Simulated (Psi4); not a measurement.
# PBE0/def2-SVP (core potential, sweep point 1) run of SnNH5 (SMILES [H][Sn]([H])([H])[NH2])

What is the vertical electron affinity of SnNH5 at PBE0/def2-SVP (core potential, sweep point 1)? Input form: a Python script.

Program for the calculation: Psi4 1.11.

### 1 The structure to begin with

SnNH5: 7 atoms, total charge 0, spin state singlet. SMILES: `[H][Sn]([H])([H])[NH2]`. Geometry: a GFN2-xTB relaxation, a rough one for these elements and not checked as a minimum.

Bond lengths: Sn1–N2 1.998 Å, N2–H3 1.010 Å, N2–H4 1.010 Å, Sn1–H5 1.650 Å, Sn1–H6 1.649 Å, Sn1–H7 1.675 Å. Angles: Sn1–N2–H3 116.0°, Sn1–N2–H4 116.2°, N2–Sn1–H5 104.9°, N2–Sn1–H6 105.0°, N2–Sn1–H7 115.7°, H3–N2–H4 107.0°, H5–Sn1–H6 111.7°, H5–Sn1–H7 109.7°, H6–Sn1–H7 109.7°.

### 2 A single-point energy at PBE0/def2-SVP (core potential, sweep point 1)

job.py reads:

```python
import psi4

psi4.set_memory('1600 MB')
psi4.set_num_threads(1)
psi4.set_output_file('h5nsn.out', False)

m = psi4.geometry("""
0 1
Sn    -0.002930     0.001590    -0.763630
N      0.111900     0.224860     1.218650
H      0.691400    -0.443590     1.706560
H     -0.767260     0.270880     1.712930
H      1.563610    -0.007840    -1.282300
H     -0.813190     1.336030    -1.296130
H     -0.783530    -1.381930    -1.296080
symmetry c1
""")

psi4.set_options({
    'puream': True,
    'scf_type': 'pk',
    'dft_radial_points': 99,
    'dft_spherical_points': 590,
})

energy_value, wavefunction = psi4.energy('pbe0/def2-SVP', return_wfn=True)
print(f'total energy {energy_value:.8f} hartree = {energy_value * 27.211386:.5f} eV')
```

Run with:

```
$ python job.py
```

h5nsn.out:

```text
[...]
    !!!  WARNING: ECP capability is in beta. Please check occupations closely.  !!!
[...]
  Running in c1 symmetry.
[...]
  Nuclear repulsion =   83.690365640723101
[...]
  Multiplicity = 1
[...]
  Nalpha       = 17
  Nbeta        = 17
[...]
    Number of basis functions: 65
[...]
   @RKS iter   1:  -271.62535707362701   -1.27394e+00   1.20730e-02 ADIIS/DIIS
[...]
   @RKS iter   8:  -271.90882554625870   -8.39498e-09   3.24528e-07 DIIS
[...]
    Orbital Energies [Eh]
    ---------------------
    Doubly Occupied:
       1A    -14.361807     2A     -5.137637     3A     -3.471192
       4A     -3.470570     5A     -3.469653     6A     -1.043989
       7A     -1.039166     8A     -1.037766     9A     -1.032933
      10A     -1.032785    11A     -0.829963    12A     -0.533007
      13A     -0.476038    14A     -0.372378    15A     -0.334677
      16A     -0.333483    17A     -0.252676
[...]
  @RKS Final Energy:  -271.90882554625870
   => Energetics <=
    Nuclear Repulsion Energy =             83.6903656407231011
    One-Electron Energy =                -620.3918532135548958
    Two-Electron Energy =                 285.2132589648430212
    DFT Exchange-Correlation Energy =     -20.4205969382699557
    Empirical Dispersion Energy =           0.0000000000000000
    VV10 Nonlocal Energy =                  0.0000000000000000
    Total Energy =                       -271.9088255462586972
[...]
 Multipole Moments:
 ------------------------------------------------------------------------------------
     Multipole            Electronic (a.u.)      Nuclear  (a.u.)        Total (a.u.)
 ------------------------------------------------------------------------------------
 L = 1.  Multiply by 2.5417464519 to convert [e a0] to [Debye]
 Dipole X            :         -0.8255268            0.6411395           -0.1843873
 Dipole Y            :         -1.5535262            1.1739807           -0.3795454
 Dipole Z            :        -18.0226332           18.1739461            0.1513129
 Magnitude           :                                                    0.4482734
[...]
```

Standard output:

```text
total energy -271.90882555 hartree = -7399.01601 eV
```

Run time: 6.9 s. Hardware: 1 thread of Intel Xeon 6975P-C (Granite Rapids), shared host; peak memory 0.92 GiB.

### 3 The doublet anion

job.py reads:

```python
import psi4

psi4.set_memory('1600 MB')
psi4.set_num_threads(1)
psi4.set_output_file('h5nsn.out', False)

molecule = psi4.geometry("""
-1 2
Sn    -0.002930     0.001590    -0.763630
N      0.111900     0.224860     1.218650
H      0.691400    -0.443590     1.706560
H     -0.767260     0.270880     1.712930
H      1.563610    -0.007840    -1.282300
H     -0.813190     1.336030    -1.296130
H     -0.783530    -1.381930    -1.296080
symmetry c1
""")

options = {'basis': 'def2-SVP', 'reference': 'uks', 'puream': True, 'scf_type': 'pk', 'dft_radial_points': 99, 'dft_spherical_points': 590, 'maxiter': 150}
psi4.set_options(options)

e_tot = psi4.energy("PBE0")
print(f'total energy {e_tot:.8f} hartree = {e_tot * 27.211386:.5f} eV')
```

Run with:

```
$ python job.py
```

h5nsn.out:

```text
[...]
    !!!  WARNING: ECP capability is in beta. Please check occupations closely.  !!!
[...]
  Running in c1 symmetry.
[...]
  Nuclear repulsion =   83.690365640723101
[...]
  Multiplicity = 2
[...]
  Nalpha       = 18
  Nbeta        = 17
[...]
    Number of basis functions: 65
[...]
   @UKS iter   1:  -271.37238864144467   -1.02097e+00   1.43942e-02 DIIS/ADIIS
[...]
   @UKS iter  10:  -271.83490678440131   -1.16071e-07   8.90700e-07 DIIS
[...]
   @S^2 Observed:                7.528160073E-01
[...]
    Orbital Energies [Eh]
    ---------------------
    Alpha Occupied:
       1A    -14.140938     2A     -4.922361     3A     -3.256267
       4A     -3.255750     5A     -3.253662     6A     -0.827636
       7A     -0.824428     8A     -0.823840     9A     -0.817647
      10A     -0.816976    11A     -0.621919    12A     -0.327374
      13A     -0.268611    14A     -0.167532    15A     -0.136519
      16A     -0.134969    17A     -0.049241    18A      0.134920
    Alpha Virtual:
      19A      0.236491    20A      0.243320    21A      0.256309
      22A      0.278803    23A      0.316710    24A      0.372446
      25A      0.407160    26A      0.411143    27A      0.483736
[...]
  @UKS Final Energy:  -271.83490678440131
   => Energetics <=
    Nuclear Repulsion Energy =             83.6903656407231011
    One-Electron Energy =                -627.5107345545950466
    Two-Electron Energy =                 292.5572319739639511
    DFT Exchange-Correlation Energy =     -20.5717698444933461
    Empirical Dispersion Energy =           0.0000000000000000
    VV10 Nonlocal Energy =                  0.0000000000000000
    Total Energy =                       -271.8349067844013121
[...]
 Multipole Moments:
 ------------------------------------------------------------------------------------
     Multipole            Electronic (a.u.)      Nuclear  (a.u.)        Total (a.u.)
 ------------------------------------------------------------------------------------
 L = 1.  Multiply by 2.5417464519 to convert [e a0] to [Debye]
 Dipole X            :         -0.6807417            0.6411395           -0.0396022
 Dipole Y            :         -1.2877085            1.1739807           -0.1137278
 Dipole Z            :        -18.2742495           18.1739461           -0.1003034
 Magnitude           :                                                    0.1567262
[...]
```

Standard output:

```text
total energy -271.83490678 hartree = -7397.00458 eV
```

Wall time 11 s (1 thread of Intel Xeon 6975P-C (Granite Rapids), shared host); peak memory 0.91 GiB.

### 4 Summary of results

Level: PBE0/def2-SVP (core potential, sweep point 1).

| quantity | value |
| --- | --- |
| singlet SnNH5: total energy | -271.90883 Eh |
| singlet SnNH5: dipole moment | 1.14 D |
| singlet SnNH5: HOMO energy | -6.88 eV |
| singlet SnNH5: LUMO energy | 0.37 eV |
| singlet SnNH5: HOMO–LUMO gap | 7.25 eV |
| doublet anion: total energy | -271.83491 Eh |
| doublet anion: HOMO energy (highest over α and β) | 3.67 eV |
| doublet anion: LUMO energy (lowest over α and β) | 5.70 eV |
| doublet anion: ⟨S²⟩ | 0.753 |
| vertical electron affinity (to the doublet anion) | -2.011 eV |

What this shows: The anion lies 2.01 eV (194 kJ/mol) above the neutral: the electron isn't bound at this level, and such a value depends on the basis. Without diffuse functions anions come out too high. The HOMO (doublet anion) lies at positive energy, 3.67 eV; only total energies tell whether the electron is bound.
